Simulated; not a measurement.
# Iron, beta-Sn type under PBEsol: ground state and equation of state, part 2 of 2

The plan for iron in the beta-Sn type structure: relax it, solve it on a dense k-mesh, then scale the cell to 7 volumes from 88 to 112 % of the relaxed one and try a fit of the equation of state. Spin polarisation is left out, though the real metal is magnetic, so this state lies above the ground state. The k-meshes are 14×14×10 for the relaxation; 25×25×24 for the dense run; 17×17×17 for the volumes.

DFT, PBEsol, plane waves (420 eV) with PAW, scalar-relativistic. The steps go on from the part before.

## (5) Equation of state: 92 %

File input.yaml:

```yaml
crystal:
  lattice:
    - [-2.7335763779, 2.7326527366, 1.1657101257]
    - [2.7326527366, -2.7335763779, 1.1657101257]
    - [1.4529736139, 1.4529736139, -1.1674017765]
  atoms:
    - { symbol: Fe, position: [0.999982882, 1.7118e-05, 0.0] }
    - { symbol: Fe, position: [0.750017118, 0.249982882, 0.5] }
hamiltonian:
  xc: pbesol
  pseudopotentials:
    kind: paw
    paw:
      Fe: "pseudopotentials/Fe.paw"
basis:
  ecutwfc: 420
  fft_grid_basis: typed
kpoints:
  mp_grid: { grid: [17, 17, 17], shift: [0, 0, 0] }
magnetization:
  spin_polarized: false
scf:
  occupations: { method: fermi_dirac, width: 0.1 }
  lower_state_search: "off"
output:
  stress: true
```

The program printed, shortened:

```text
Warning: <dir> the record states the generating functional pbe (its physics header spells it `PBE`), which answers neither for hamiltonian.xc's functional nor for the pbesol family's — results may be inconsistent (PPs are generated against a specific XC)
Warning: RAYON_NUM_THREADS=2 ignored (pool sized by the plan → 2); use --threads N
[...]
Pseudopotentials: kind: paw
Pseudopotential: Fe, paw, valence charge 16, recommended cutoff 420 eV (normal), <dir>
Functional definition: PBEsol
[...]
Crystal: 2 atoms, lattice volume = 18.511 Å³
Basis set: ecut = 420 eV, 361 PW (Γ)
Bands: 20, of which v1, the nominal top of the filled ones, is band 16 counted from 1 (15 counted from 0)
Symmetry: 4 space group operations
Space group: C2/c (ITA 15), of the structure as read, at distance tolerance 2.6e-5 Å
k-points: 1305 of 4913
[...]
SCF iter   1: F=—  HF=-8897.200152 eV  |F-HF|=—  |Δ(HF+E_count)|=         —  Δρ=2.45e-2  dr2=5.74e-2  ethr=1.77e-3  ⟨swp⟩=4.2  Hψ=98382  notcnv=0
[...]
SCF iter   6: F=-8897.187464 eV  HF=-8897.187464 eV  |F-HF|=1.81e-8  |Δ(HF+E_count)|=   1.18e-7  Δρ=1.62e-5  dr2=2.30e-8  ethr=3.13e-10  ⟨swp⟩=5.0  Hψ=110563  notcnv=0
[...]
SCF converged after 6 iterations
Free energy (F): -8897.187464 eV
[...]
E sigma→0 (E₀):  -8897.133616 eV
Entropy (-TS):   -0.107695 eV (-53.847 meV/atom)
Fermi energy:    23.480308 eV
[...]
--- Stress (GPa, compression-positive) ---
       31.052022      -0.519397       0.209226
       -0.519397      31.052022       0.209226
        0.209226       0.209226      29.624353
  P = ⅓ Tr σ = 30.5761 GPa (305.761 kbar)
```

Run time: 16 s. Hardware: 2 threads of Arm Neoverse V1, shared host; peak memory 0.67 GiB.

## (6) Equation of state: 96 %

input.yaml: that of step 5 with these lines changed.

```diff
@@ -2,5 +2,5 @@
   lattice:
-    - [-2.7335763779, 2.7326527366, 1.1657101257]
-    - [2.7326527366, -2.7335763779, 1.1657101257]
-    - [1.4529736139, 1.4529736139, -1.1674017765]
+    - [-2.7726327458, 2.7716959078, 1.1823653777]
+    - [2.7716959078, -2.7726327458, 1.1823653777]
+    - [1.4737331845, 1.4737331845, -1.1840811982]
   atoms:
@@ -26 +26,5 @@
   stress: true
+  write_density: true
+  write_potential: true
+  elf: true
+  volumetric_format: npy
```

The program printed:

```text
Warning: <dir> the record states the generating functional pbe (its physics header spells it `PBE`), which answers neither for hamiltonian.xc's functional nor for the pbesol family's — results may be inconsistent (PPs are generated against a specific XC)
Warning: RAYON_NUM_THREADS=2 ignored (pool sized by the plan → 2); use --threads N
Engine: dft, aarch64-unknown-linux-gnu
Pseudopotentials: kind: paw
Pseudopotential: Fe, paw, valence charge 16, recommended cutoff 420 eV (normal), <dir>
Functional definition: PBEsol
  exchange = pbesol_x
  correlation = pbesol_c
Crystal: 2 atoms, lattice volume = 19.316 Å³
Basis set: ecut = 420 eV, 365 PW (Γ)
Bands: 20, of which v1, the nominal top of the filled ones, is band 16 counted from 1 (15 counted from 0)
Symmetry: 4 space group operations
Space group: C2/c (ITA 15), of the structure as read, at distance tolerance 2.7e-5 Å
k-points: 1305 of 4913
Non-local potential: Fe, projectors of the file, l = 0: 3, l = 1: 2, l = 2: 3, l = 3: 1
PAW form: soft (Blöchl's): semilocal exchange-correlation on the pseudo side does not see the compensation charge
PAW frozen core: Fe, regenerated for the run's functional, and the local potential with it (the file was generated under x = pbe(κ = 0.804, μ = 0.2195149727645171), c = pbe(β = 0.06672455060314922))
PAW one-centre angular grid: Fe, 590 points (default); XC on 64 Gauss nodes
Initial density: superposition of atomic densities (neutral atoms: chi_scale 0, normalization atom), corrected by the library's trained network
Initial wavefunctions: pseudopotential atomic-orbital guess
Functional: x = pbesol(κ = 0.804, μ = 0.12345679012345678), c = pbesol(β = 0.046)
SCF iter   1: F=—  HF=-8897.307736 eV  |F-HF|=—  |Δ(HF+E_count)|=         —  Δρ=2.25e-2  dr2=5.04e-2  ethr=1.77e-3  ⟨swp⟩=4.2  Hψ=98075  notcnv=0
preconditioner: auto → none  [metal: Δε(μ)=0.001 eV  Ē_g=4.797 eV  σ=0.100 eV  W_gap=0.00  n_scr=2 (ndim 8)  ℏωp=33.8 eV  f_vac=0.000  D(μ)=3.44/eV (n_scr^D=58)  sad-step TF]
SCF iter   2: F=—  HF=-8897.297967 eV  |F-HF|=—  |Δ(HF+E_count)|=   9.77e-3  Δρ=8.28e-3  dr2=6.68e-3  ethr=1.58e-4  ⟨swp⟩=2.9  Hψ=49808  notcnv=0
SCF iter   3: F=—  HF=-8897.296739 eV  |F-HF|=—  |Δ(HF+E_count)|=   1.23e-3  Δρ=1.13e-3  dr2=9.03e-5  ethr=2.09e-5  ⟨swp⟩=2.1  Hψ=35542  notcnv=0
SCF iter   4: F=—  HF=-8897.296715 eV  |F-HF|=—  |Δ(HF+E_count)|=   2.37e-5  Δρ=2.33e-4  dr2=2.98e-6  ethr=2.82e-7  ⟨swp⟩=2.1  Hψ=43926  notcnv=0
SCF iter   5: F=—  HF=-8897.296716 eV  |F-HF|=—  |Δ(HF+E_count)|=   7.96e-7  Δρ=9.26e-5  dr2=5.33e-7  ethr=9.32e-9  ⟨swp⟩=2.5  Hψ=46644  notcnv=0
SCF iter   6: F=-8897.296716 eV  HF=-8897.296716 eV  |F-HF|=1.63e-8  |Δ(HF+E_count)|=  3.11e-10  Δρ=1.50e-5  dr2=1.98e-8  ethr=3.13e-10  ⟨swp⟩=9.7  Hψ=208323  notcnv=0
SCF 1 converged in 6 iterations: F = -8897.296716 eV  dr2 = 1.98e-8
SCF converged after 6 iterations
Free energy (F): -8897.296716 eV
Harris-Foulkes:  -8897.296716 eV  (|F-HF|=1.63e-8)
Internal energy: -8897.182433 eV  (E = F + TS)
E sigma→0 (E₀):  -8897.239574 eV
Entropy (-TS):   -0.114283 eV (-57.142 meV/atom)
Fermi energy:    22.326850 eV
--- Per-component energies (eV) ---
  E_band       = -312.351978
  E_kinetic    = 716.005179
  E_local      = -3732.043724  (includes V_loc(G=0)·N_el)
  E_nonlocal   = 429.769489
  E_hartree    = 1585.738399
  E_xc         = -239.067674
  E_vxc        = -309.315411  (∫ρ·V_xc dr)
  E_paw        = -2665.111012  (= ΣΔE_a)
  E_vpaw       = -588.254473  (= ΣTr[D̂ρ^β])
  E_aug_tail   = 0.001573  (compensation charges beyond the density's cutoff)
  E_ewald      = -4992.833067
  E_core_change = 0.358403  (= ΣΔE_core)
  E_smearing   = -0.114283  (= −TS)
  E_closure    = 0.000000  (closes the sum)
  Σ components = -8897.296716   (vs F -8897.296716, Δ=0.00e0)
--- Stress (GPa, compression-positive) ---
       13.701885      -0.360120       0.183125
       -0.360120      13.701885       0.183125
        0.183125       0.183125      13.277496
  P = ⅓ Tr σ = 13.5604 GPa (135.604 kbar)
--- Band table (eV; the first three rows and the last of 1305) ---
  k-point 0: bands = ["-64.6552", "-64.4843", "-31.2086", "-30.5186", "-30.4356", "-30.4296", "-30.3755", "-30.3666", "12.9532", "17.1047", "19.9795", "20.4378", "20.9260", "20.9343", "21.2743", "21.3024", "22.2820", "22.4071", "22.4679", "23.4917"]
  k-point 1: bands = ["-64.6504", "-64.4825", "-31.1993", "-30.5365", "-30.4450", "-30.4334", "-30.3963", "-30.3659", "13.0909", "17.2102", "19.9665", "20.3453", "20.9990", "21.0077", "21.2090", "21.2846", "21.7311", "22.4111", "22.4805", "24.1715"]
  k-point 2: bands = ["-64.6366", "-64.4774", "-31.1722", "-30.5874", "-30.4694", "-30.4559", "-30.4441", "-30.3672", "13.4952", "17.5117", "19.8965", "20.0944", "20.9254", "21.0090", "21.2347", "21.2366", "21.2913", "22.4155", "22.5068", "25.3368"]
  k-point 1304: bands = ["-64.4731", "-64.4717", "-31.1509", "-31.1485", "-30.5710", "-30.5622", "-30.5506", "-30.5477", "16.9548", "16.9754", "18.7540", "18.7610", "21.9408", "21.9483", "23.0667", "23.3836", "23.4749", "23.4975", "23.7160", "24.1623"]
```

Run time: 26 s. Hardware: 2 threads of Arm Neoverse V1, shared host; peak memory 0.67 GiB.

Axes a, b and c in the maps are those of this run's conventional cell (a, b, c = 2.365, 4.167, 7.841 Å).

Density in a lattice plane of the grid's cell (edges 2.36 and 7.84 Å, at 0.000 of the third edge), which holds Fe.

Ten even steps from ' ' (0.29 e/Å³) to '@' (35.50 e/Å³):
```
--::          ::
                
                
                
                
                
                
                
      ::--::    
    ..++@@++..  
      ::--::    
                
                
                
                
                
                
                
--::          ::
@@++..      ..++
```
Columns run along the first of these edges and rows up along the second, over one cell in 8 and 20 even steps from the bottom left corner. Atoms in the plane (fractional): Fe at (1.00, 1.00), Fe at (0.50, 0.50).

ELF in the same plane.

Values, 12 rows by 6 columns:
```
0.37 0.26 0.18 0.32 0.18 0.26
0.34 0.32 0.30 0.32 0.30 0.32
0.29 0.23 0.22 0.30 0.22 0.23
0.32 0.29 0.32 0.34 0.32 0.29
0.32 0.18 0.26 0.37 0.26 0.18
0.28 0.24 0.67 0.90 0.67 0.24
0.32 0.18 0.26 0.37 0.26 0.18
0.32 0.30 0.32 0.34 0.32 0.30
0.30 0.22 0.23 0.29 0.23 0.22
0.34 0.32 0.29 0.32 0.29 0.32
0.37 0.26 0.18 0.32 0.18 0.26
0.90 0.67 0.24 0.28 0.24 0.67
```
Columns run along the first of these edges and rows up along the second, over one cell in 6 and 12 even steps from the bottom left corner. Atoms in the plane (fractional): Fe at (1.00, 1.00), Fe at (0.50, 0.50).

Both are smooth fields of the valence electrons: close to the nuclei they are not physical.

## (7) Equation of state: 100 %

input.yaml: that of step 6 with these lines changed.

```diff
@@ -2,5 +2,5 @@
   lattice:
-    - [-2.7726327458, 2.7716959078, 1.1823653777]
-    - [2.7716959078, -2.7726327458, 1.1823653777]
-    - [1.4737331845, 1.4737331845, -1.1840811982]
+    - [-2.8106187366, 2.8096690636, 1.1985641766]
+    - [2.8096690636, -2.8106187366, 1.1985641766]
+    - [1.4939238193, 1.4939238193, -1.2003035044]
   atoms:
```

The program printed, shortened:

```text
Warning: <dir> the record states the generating functional pbe (its physics header spells it `PBE`), which answers neither for hamiltonian.xc's functional nor for the pbesol family's — results may be inconsistent (PPs are generated against a specific XC)
Warning: RAYON_NUM_THREADS=2 ignored (pool sized by the plan → 2); use --threads N
[...]
Pseudopotentials: kind: paw
Pseudopotential: Fe, paw, valence charge 16, recommended cutoff 420 eV (normal), <dir>
Functional definition: PBEsol
[...]
Crystal: 2 atoms, lattice volume = 20.121 Å³
Basis set: ecut = 420 eV, 375 PW (Γ)
Bands: 20, of which v1, the nominal top of the filled ones, is band 16 counted from 1 (15 counted from 0)
Symmetry: 4 space group operations
Space group: C2/c (ITA 15), of the structure as read, at distance tolerance 2.7e-5 Å
k-points: 1305 of 4913
[...]
SCF iter   1: F=—  HF=-8897.339056 eV  |F-HF|=—  |Δ(HF+E_count)|=         —  Δρ=2.09e-2  dr2=4.51e-2  ethr=1.77e-3  ⟨swp⟩=4.1  Hψ=97940  notcnv=0
[...]
SCF iter   6: F=-8897.329350 eV  HF=-8897.329350 eV  |F-HF|=1.38e-8  |Δ(HF+E_count)|=   1.56e-7  Δρ=1.29e-5  dr2=1.59e-8  ethr=3.13e-10  ⟨swp⟩=7.3  Hψ=198993  notcnv=0
[...]
SCF converged after 6 iterations
Free energy (F): -8897.329350 eV
[...]
E sigma→0 (E₀):  -8897.268857 eV
Entropy (-TS):   -0.120985 eV (-60.493 meV/atom)
Fermi energy:    21.263812 eV
[...]
--- Stress (GPa, compression-positive) ---
       -0.193779      -0.227756       0.160571
       -0.227756      -0.193779       0.160571
        0.160571       0.160571       0.213912
  P = ⅓ Tr σ = -0.0579 GPa (-0.579 kbar)
--- Band table (eV; the first three rows and the last of 1305) ---
  k-point 0: bands = ["-65.6523", "-65.5074", "-32.1611", "-31.5567", "-31.4849", "-31.4794", "-31.4302", "-31.4232", "12.1223", "16.2787", "19.0487", "19.4839", "19.9439", "19.9536", "20.2703", "20.2995", "21.2160", "21.3396", "21.3979", "22.3610"]
[...]
```

It took 28 s on 2 threads of Arm Neoverse V1, shared host; peak memory 0.68 GiB.

## (8) Equation of state: 104 %

input.yaml: that of step 7 with these lines changed.

```diff
@@ -2,5 +2,5 @@
   lattice:
-    - [-2.8106187366, 2.8096690636, 1.1985641766]
-    - [2.8096690636, -2.8106187366, 1.1985641766]
-    - [1.4939238193, 1.4939238193, -1.2003035044]
+    - [-2.8476048035, 2.8466426334, 1.2143365666]
+    - [2.8466426334, -2.8476048035, 1.2143365666]
+    - [1.5135829661, 1.5135829661, -1.2160987829]
   atoms:
@@ -26,5 +26 @@
   stress: true
-  write_density: true
-  write_potential: true
-  elf: true
-  volumetric_format: npy
```

The program printed, shortened:

```text
Warning: <dir> the record states the generating functional pbe (its physics header spells it `PBE`), which answers neither for hamiltonian.xc's functional nor for the pbesol family's — results may be inconsistent (PPs are generated against a specific XC)
Warning: RAYON_NUM_THREADS=2 ignored (pool sized by the plan → 2); use --threads N
[...]
Pseudopotentials: kind: paw
Pseudopotential: Fe, paw, valence charge 16, recommended cutoff 420 eV (normal), <dir>
Functional definition: PBEsol
[...]
Crystal: 2 atoms, lattice volume = 20.925 Å³
Basis set: ecut = 420 eV, 395 PW (Γ)
Bands: 20, of which v1, the nominal top of the filled ones, is band 16 counted from 1 (15 counted from 0)
Symmetry: 4 space group operations
Space group: C2/c (ITA 15), of the structure as read, at distance tolerance 2.8e-5 Å
k-points: 1305 of 4913
[...]
SCF iter   1: F=—  HF=-8897.309448 eV  |F-HF|=—  |Δ(HF+E_count)|=         —  Δρ=1.97e-2  dr2=4.12e-2  ethr=1.77e-3  ⟨swp⟩=3.9  Hψ=97099  notcnv=0
[...]
SCF iter   6: F=-8897.300657 eV  HF=-8897.300657 eV  |F-HF|=1.07e-8  |Δ(HF+E_count)|=   2.55e-7  Δρ=1.17e-5  dr2=1.15e-8  ethr=3.13e-10  ⟨swp⟩=3.6  Hψ=119001  notcnv=0
[...]
SCF converged after 6 iterations
Free energy (F): -8897.300657 eV
[...]
E sigma→0 (E₀):  -8897.236752 eV
Entropy (-TS):   -0.127811 eV (-63.905 meV/atom)
Fermi energy:    20.281152 eV
[...]
--- Stress (GPa, compression-positive) ---
      -11.320951      -0.118576       0.141160
       -0.118576     -11.320951       0.141160
        0.141160       0.141160     -10.222525
  P = ⅓ Tr σ = -10.9548 GPa (-109.548 kbar)
```

It took 20 s on 2 threads of Arm Neoverse V1, shared host; peak memory 0.69 GiB.

## (9) Equation of state: 108 %

input.yaml: that of step 8 with these lines changed.

```diff
@@ -2,5 +2,5 @@
   lattice:
-    - [-2.8476048035, 2.8466426334, 1.2143365666]
-    - [2.8466426334, -2.8476048035, 1.2143365666]
-    - [1.5135829661, 1.5135829661, -1.2160987829]
+    - [-2.8836542609, 2.8826799101, 1.2297095475]
+    - [2.8826799101, -2.8836542609, 1.2297095475]
+    - [1.5327442783, 1.5327442783, -1.2314940727]
   atoms:
```

The program printed, shortened:

```text
Warning: <dir> the record states the generating functional pbe (its physics header spells it `PBE`), which answers neither for hamiltonian.xc's functional nor for the pbesol family's — results may be inconsistent (PPs are generated against a specific XC)
Warning: RAYON_NUM_THREADS=2 ignored (pool sized by the plan → 2); use --threads N
[...]
Pseudopotentials: kind: paw
Pseudopotential: Fe, paw, valence charge 16, recommended cutoff 420 eV (normal), <dir>
Functional definition: PBEsol
[...]
Crystal: 2 atoms, lattice volume = 21.730 Å³
Basis set: ecut = 420 eV, 419 PW (Γ)
Bands: 20, of which v1, the nominal top of the filled ones, is band 16 counted from 1 (15 counted from 0)
Symmetry: 4 space group operations
Space group: C2/c (ITA 15), of the structure as read, at distance tolerance 2.8e-5 Å
k-points: 1305 of 4913
[...]
SCF iter   1: F=—  HF=-8897.231142 eV  |F-HF|=—  |Δ(HF+E_count)|=         —  Δρ=1.87e-2  dr2=3.88e-2  ethr=1.77e-3  ⟨swp⟩=3.7  Hψ=95999  notcnv=0
[...]
SCF iter   6: F=-8897.222930 eV  HF=-8897.222930 eV  |F-HF|=1.02e-8  |Δ(HF+E_count)|=   1.29e-7  Δρ=9.95e-6  dr2=1.08e-8  ethr=3.13e-10  ⟨swp⟩=3.4  Hψ=109664  notcnv=0
[...]
SCF converged after 6 iterations
Free energy (F): -8897.222930 eV
[...]
E sigma→0 (E₀):  -8897.155545 eV
Entropy (-TS):   -0.134771 eV (-67.386 meV/atom)
Fermi energy:    19.370274 eV
[...]
--- Stress (GPa, compression-positive) ---
      -20.216199      -0.028428       0.124269
       -0.028428     -20.216199       0.124269
        0.124269       0.124269     -18.550426
  P = ⅓ Tr σ = -19.6609 GPa (-196.609 kbar)
```

Wall time 21 s (2 threads of Arm Neoverse V1, shared host); peak memory 0.71 GiB.

## (10) Equation of state: 112 %

input.yaml: that of step 9 with these lines changed.

```diff
@@ -2,5 +2,5 @@
   lattice:
-    - [-2.8836542609, 2.8826799101, 1.2297095475]
-    - [2.8826799101, -2.8836542609, 1.2297095475]
-    - [1.5327442783, 1.5327442783, -1.2314940727]
+    - [-2.9188242424, 2.9178380082, 1.2447074835]
+    - [2.9178380082, -2.9188242424, 1.2447074835]
+    - [1.5514381241, 1.5514381241, -1.2465137734]
   atoms:
@@ -26 +26,5 @@
   stress: true
+  write_density: true
+  write_potential: true
+  elf: true
+  volumetric_format: npy
```

The program printed, shortened:

```text
Warning: <dir> the record states the generating functional pbe (its physics header spells it `PBE`), which answers neither for hamiltonian.xc's functional nor for the pbesol family's — results may be inconsistent (PPs are generated against a specific XC)
Warning: RAYON_NUM_THREADS=2 ignored (pool sized by the plan → 2); use --threads N
[...]
Pseudopotentials: kind: paw
Pseudopotential: Fe, paw, valence charge 16, recommended cutoff 420 eV (normal), <dir>
Functional definition: PBEsol
[...]
Crystal: 2 atoms, lattice volume = 22.535 Å³
Basis set: ecut = 420 eV, 443 PW (Γ)
Bands: 20, of which v1, the nominal top of the filled ones, is band 16 counted from 1 (15 counted from 0)
Symmetry: 4 space group operations
Space group: C2/c (ITA 15), of the structure as read, at distance tolerance 2.8e-5 Å
k-points: 1305 of 4913
[...]
SCF iter   1: F=—  HF=-8897.113955 eV  |F-HF|=—  |Δ(HF+E_count)|=         —  Δρ=1.81e-2  dr2=3.76e-2  ethr=1.77e-3  ⟨swp⟩=3.6  Hψ=94838  notcnv=0
[...]
SCF iter   6: F=-8897.106071 eV  HF=-8897.106071 eV  |F-HF|=3.70e-8  |Δ(HF+E_count)|=   9.27e-8  Δρ=2.36e-5  dr2=3.57e-8  ethr=3.13e-10  ⟨swp⟩=6.5  Hψ=180650  notcnv=0
[...]
SCF converged after 6 iterations
Free energy (F): -8897.106071 eV
[...]
E sigma→0 (E₀):  -8897.035133 eV
Entropy (-TS):   -0.141876 eV (-70.938 meV/atom)
Fermi energy:    18.523689 eV
[...]
--- Stress (GPa, compression-positive) ---
      -27.305690       0.045990       0.109684
        0.045990     -27.305690       0.109684
        0.109684       0.109684     -25.174291
  P = ⅓ Tr σ = -26.5952 GPa (-265.952 kbar)
--- Band table (eV; the first three rows and the last of 1305) ---
  k-point 0: bands = ["-68.2381", "-68.1473", "-34.6465", "-34.2305", "-34.1826", "-34.1785", "-34.1416", "-34.1391", "10.0264", "14.1463", "16.6371", "17.0140", "17.4013", "17.4157", "17.6751", "17.7063", "18.5062", "18.5860", "18.6376", "19.4498"]
[...]
```

It took 29 s on 2 threads of Arm Neoverse V1, shared host; peak memory 0.72 GiB.

## (11) Fitting the volumes

The cell was scaled evenly, with its shape and the fractional positions fixed.

```
V (Å³/atom)  E − E₀ (meV/atom)  P from the stress (GPa)  P from the fit (GPa)
      8.853              168.5                    51.85                 51.27
      9.255               67.6                    30.58                 29.91
      9.658               14.7                    13.56                 12.88
     10.060                0.0                    -0.06                 -0.73
     10.463               16.1                   -10.95                -11.63
     10.865               56.7                   -19.66                -20.36
     11.268              116.9                   -26.60                -27.36
```

Fit (Birch-Murnaghan, third order): V₀ = 10.036 Å³/atom, B₀ = 307 GPa, B₀′ = 4.5, largest residual 0.03 meV/atom.

Fit and stress differ a little: one follows E(σ → 0), the other the smeared free energy.

## (12) What came out

The summary covers parts 1 to 2.

| quantity | value |
| --- | --- |
| space group (spins left aside) | Fddd (No. 70) |
| conventional cell | a = 2.397 Å, b = 4.224 Å, c = 7.948 Å |
| volume | 10.060 Å³/atom |
| shortest distance | 2.329 Å |
| gap on the mesh | none (levels filled in part) |
| relative to bcc, ferromagnetic | +213 meV/atom |
| V₀, B₀, B₀′ | 10.036 Å³/atom, 307 GPa, 4.5 |

The relaxation shrank the cell by 18.6 % in volume. What began as beta-Sn type has relaxed into Fddd. What follows belongs to that structure, not to the type named at the start. The mesh has less symmetry than the lattice, which may have let the distortion in. It lies 213 meV/atom above the element's reference form at the same level (bcc, ferromagnetic, from a run of its own); part of this is magnetic energy, as this run has no moments. No gap shows: it is a metal or semimetal at this level. The fitted modulus is 307 GPa, among the stiffest elements; letting shape and positions relax at each volume could only lower it.
